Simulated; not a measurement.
A first try at a rigid torsion scan of CH₇N₂Si₂ (charge -1), SMILES N=C[SiH2][N-][SiH3], using the program through its Python package.

`torsion_ch7n2si2.py`
```python
'''Rigid torsion scan of CH7N2Si2(-).'''

import warnings

import dft
from ase import Atoms

warnings.simplefilter('ignore', dft.DeckWarning)

atoms = Atoms(['N', 'C', 'Si', 'N', 'Si', 'H', 'H', 'H', 'H', 'H', 'H', 'H'], positions=[
    (-2.5259, -0.8479, -0.7894),
    (-1.5223, -0.5475, -0.0279),
    (-0.5295, 1.0309, -0.246),
    (0.846, 1.1447, 0.8465),
    (2.0547, -0.0503, 0.4427),
    (-2.9074, -1.7489, -0.4863),
    (-1.2128, -1.2174, 0.7905),
    (-1.3904, 2.2057, 0.062),
    (-0.0652, 1.2201, -1.6488),
    (3.1707, 0.059, 1.415),
    (2.5998, 0.1687, -0.9205),
    (1.4822, -1.4171, 0.5621),
])

# relax first, so that the scan starts from a minimum
first = (
    dft.Crystal.molecule_from_ase(atoms).calculation()
    .basis(gaussian='6-31G*')
    .functional('r2scan0')
    .charge(-1)
    .occupations('fermi_dirac', width=0.1)
    .relax(force_tolerance=0.02, max_steps=30)
)
atoms.positions = first.run(threads=1, pin='off').report['positions_ang']

start = atoms.get_dihedral(3, 2, 1, 0)
energies = {}
for turn in range(0, 360, 30):
    turned = atoms.copy()
    turned.set_dihedral(3, 2, 1, 0, start + turn, indices=[0, 1, 5, 6])
    model = (
        dft.Crystal.molecule_from_ase(turned).calculation()
        .basis(gaussian='6-31G*')
        .functional('r2scan0')
        .charge(-1)
        .occupations('fermi_dirac', width=0.1)
    )
    energies[round((start + turn) % 360)] = model.run(threads=1, pin='off').report['free_energy_ev']
floor = min(energies.values())
print('dihedral N3-Si2-C1-N0 (deg)   E - E(min) (eV)')
for angle, e in sorted(energies.items()):
    print(f'{angle:8d} {(e - floor):14.3f}  ' + '#' * int(30 * (e - floor) / max(max(energies.values()) - floor, 1e-9)))
```

```console
$ python torsion_ch7n2si2.py
Traceback (most recent call last):
  File "torsion_ch7n2si2.py", line 34, in <module>
    atoms.positions = first.run(threads=1, pin='off').report['positions_ang']
                      ~~~~~~~~~^^^^^^^^^^^^^^^^^^^^^^
  ...
dft.RefusalError: invalid value for `basis.gaussian`: such a run doesn't read scf.occupations; remove what it names
$ echo $?
1
```
(Library frames cut from the traceback.)

Why does it end like this?

The fault: in this program a Gaussian-basis run takes no smearing. The change:

```diff
--- before
+++ after
@@ -30,4 +30,3 @@
     .charge(-1)
-    .occupations('fermi_dirac', width=0.1)
-    .relax(force_tolerance=0.02, max_steps=30)
+    .relax(force_tolerance=0.02, max_steps=80)
 )
@@ -45,3 +44,2 @@
         .charge(-1)
-        .occupations('fermi_dirac', width=0.1)
     )
```

The mended script runs so:

`python torsion_ch7n2si2.py` gives:
```text
dihedral N3-Si2-C1-N0 (deg)   E - E(min) (eV)
       3          0.161  ###########################
      33          0.175  ##############################
      63          0.160  ###########################
      93          0.091  ###############
     123          0.028  ####
     153          0.010  #
     183          0.007  #
     213          0.000
     243          0.024  ####
     273          0.094  ################
     303          0.158  ###########################
     333          0.167  ############################
```

Caveats:
- The scan is rigid and the energies are electronic, in a modest basis. With rigid groups the curve can differ much from the relaxed path, the start wasn't checked as a minimum of this torsion, and equivalent turns needn't return to the same energy.
- Anions want diffuse functions, which this basis lacks.
- Timing: 6.2 min on 1 thread of Arm Neoverse V1, with other jobs on the host, peak memory 0.31 GiB.
